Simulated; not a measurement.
# Bi7Cl8O8: the cost of one run

Method: DFT PBEsol, scalar-relativistic, plane waves, PAW.

1 further run of the same task is left out (set aside as unsound or not needed).

## 1. The structure to begin with

It takes space group I4mm (No. 107, tetragonal). Conventional cell: a = 7.759 Å, b = 7.759 Å, c = 14.738 Å, α = 90.00°, β = 90.00°, γ = 90.00°. Bi (site symmetry 2mm) has 4 O at 2.31 Å and 4 Cl at 3.04 Å as nearest neighbours. Bi (site symmetry 4mm) has 4 O at 2.31 Å and 4 Cl at 3.04 Å as nearest neighbours. Bi (site symmetry m) is surrounded by 4 O at 2.31 Å and 4 Cl at 3.04 Å. Cl (site symmetry 2mm) has 4 Bi at 3.04 Å as nearest neighbours. Cl (site symmetry 4mm) has 4 Bi at 3.04 Å as nearest neighbours. Cl (site symmetry m) is surrounded by 3 Bi at 3.04 Å. O (site symmetry m) is surrounded by 3 Bi at 2.31 Å. Only part of the 9 independent sites is listed.

Coordinates:

```cif
data_structure
_symmetry_space_group_name_H-M 'P 1'
_symmetry_Int_Tables_number 1
_cell_length_a 7.7592
_cell_length_b 7.7592
_cell_length_c 9.1872
_cell_angle_alpha 114.979
_cell_angle_beta 114.979
_cell_angle_gamma 90.000
_cell_volume 443.65
loop_
_atom_site_label
_atom_site_type_symbol
_atom_site_fract_x
_atom_site_fract_y
_atom_site_fract_z
_atom_site_occupancy
Bi1 Bi 0.66439 0.41439 0.82878 1
Bi2 Bi 0.16439 0.91439 0.82878 1
Bi3 Bi 0.66439 0.91439 0.82878 1
Bi4 Bi 0.08561 0.83561 0.17122 1
Bi5 Bi 0.58561 0.83561 0.17122 1
Bi6 Bi 0.08561 0.33561 0.17122 1
Bi7 Bi 0.58561 0.33561 0.17122 1
Cl1 Cl 0.92514 0.67514 0.35028 1
Cl2 Cl 0.42514 0.67514 0.35028 1
Cl3 Cl 0.92514 0.17514 0.35028 1
Cl4 Cl 0.42514 0.17514 0.35028 1
Cl5 Cl 0.32486 0.07486 0.64972 1
Cl6 Cl 0.82486 0.07486 0.64972 1
Cl7 Cl 0.32486 0.57486 0.64972 1
Cl8 Cl 0.82486 0.57486 0.64972 1
O1 O 0.50000 0.50000 0.00000 1
O2 O 0.00000 0.50000 0.00000 1
O3 O 0.50000 0.00000 0.00000 1
O4 O 0.00000 0.00000 0.00000 1
O5 O 0.75000 0.75000 0.00000 1
O6 O 0.25000 0.75000 0.00000 1
O7 O 0.75000 0.25000 0.00000 1
O8 O 0.25000 0.25000 0.00000 1
```

It is built from the cell relaxed beforehand with the same method (18.49 Å³/atom).

## 2. Setting up the jump

The supercell lacks one Bi atom, at fractional position (0.164, 0.414, 0.829), and holds 23 atoms. Atom 4 (Bi), 3.73 Å away, is to jump into the empty site. The cell is fixed.

## 3. Relaxing around the vacancy

input.yaml reads:

```yaml
crystal:
  lattice:
    - [0.0, 7.7591933812, 0.0]
    - [7.7591933812, 0.0, 0.0]
    - [-3.8795966906, -3.8795966906, -7.3690376165]
  atoms:
    - { symbol: Bi, position: [0.6643883106, 0.4143883106, 0.8287766212] }
    - { symbol: Bi, position: [0.1643883106, 0.9143883106, 0.8287766212] }
    - { symbol: Bi, position: [0.6643883106, 0.9143883106, 0.8287766212] }
    - { symbol: Bi, position: [0.0856116894, 0.8356116894, 0.1712233788] }
    - { symbol: Bi, position: [0.5856116894, 0.8356116894, 0.1712233788] }
    - { symbol: Bi, position: [0.0856116894, 0.3356116894, 0.1712233788] }
    - { symbol: Bi, position: [0.5856116894, 0.3356116894, 0.1712233788] }
    - { symbol: Cl, position: [0.9251424984, 0.6751424984, 0.3502849969] }
    - { symbol: Cl, position: [0.4251424984, 0.6751424984, 0.3502849969] }
    - { symbol: Cl, position: [0.9251424984, 0.1751424984, 0.3502849969] }
    - { symbol: Cl, position: [0.4251424984, 0.1751424984, 0.3502849969] }
    - { symbol: Cl, position: [0.3248575016, 0.0748575016, 0.6497150031] }
    - { symbol: Cl, position: [0.8248575016, 0.0748575016, 0.6497150031] }
    - { symbol: Cl, position: [0.3248575016, 0.5748575016, 0.6497150031] }
    - { symbol: Cl, position: [0.8248575016, 0.5748575016, 0.6497150031] }
    - { symbol: O, position: [0.5, 0.5, 0.0] }
    - { symbol: O, position: [0.0, 0.5, 0.0] }
    - { symbol: O, position: [0.5, 0.0, 0.0] }
    - { symbol: O, position: [0.0, 0.0, 0.0] }
    - { symbol: O, position: [0.75, 0.75, 0.0] }
    - { symbol: O, position: [0.25, 0.75, 0.0] }
    - { symbol: O, position: [0.75, 0.25, 0.0] }
    - { symbol: O, position: [0.25, 0.25, 0.0] }
basis:
  ecutwfc: 420
kpoints:
  mp_grid: { grid: [4, 4, 4] }
hamiltonian:
  xc: pbesol
scf:
  occupations: { method: gaussian, width: 0.05 }
output:
  forces: true
  stress: true
  eigenvalues: true
relax:
  adjacent_minimum: "off"
  f_tol: 0.02
  max_steps: 50
```

The run is started by

```bash
> dft run input.yaml --threads 4 --pin off --max-ram 9216MiB --backend cpu --events-out ev --progress --plain --runs-dir out
```

Q: Estimate wall time and peak memory on 4 threads of Intel Xeon Platinum 8488C (Sapphire Rapids), shared host.

About 2.6 min, with a peak of 1.7 GiB.
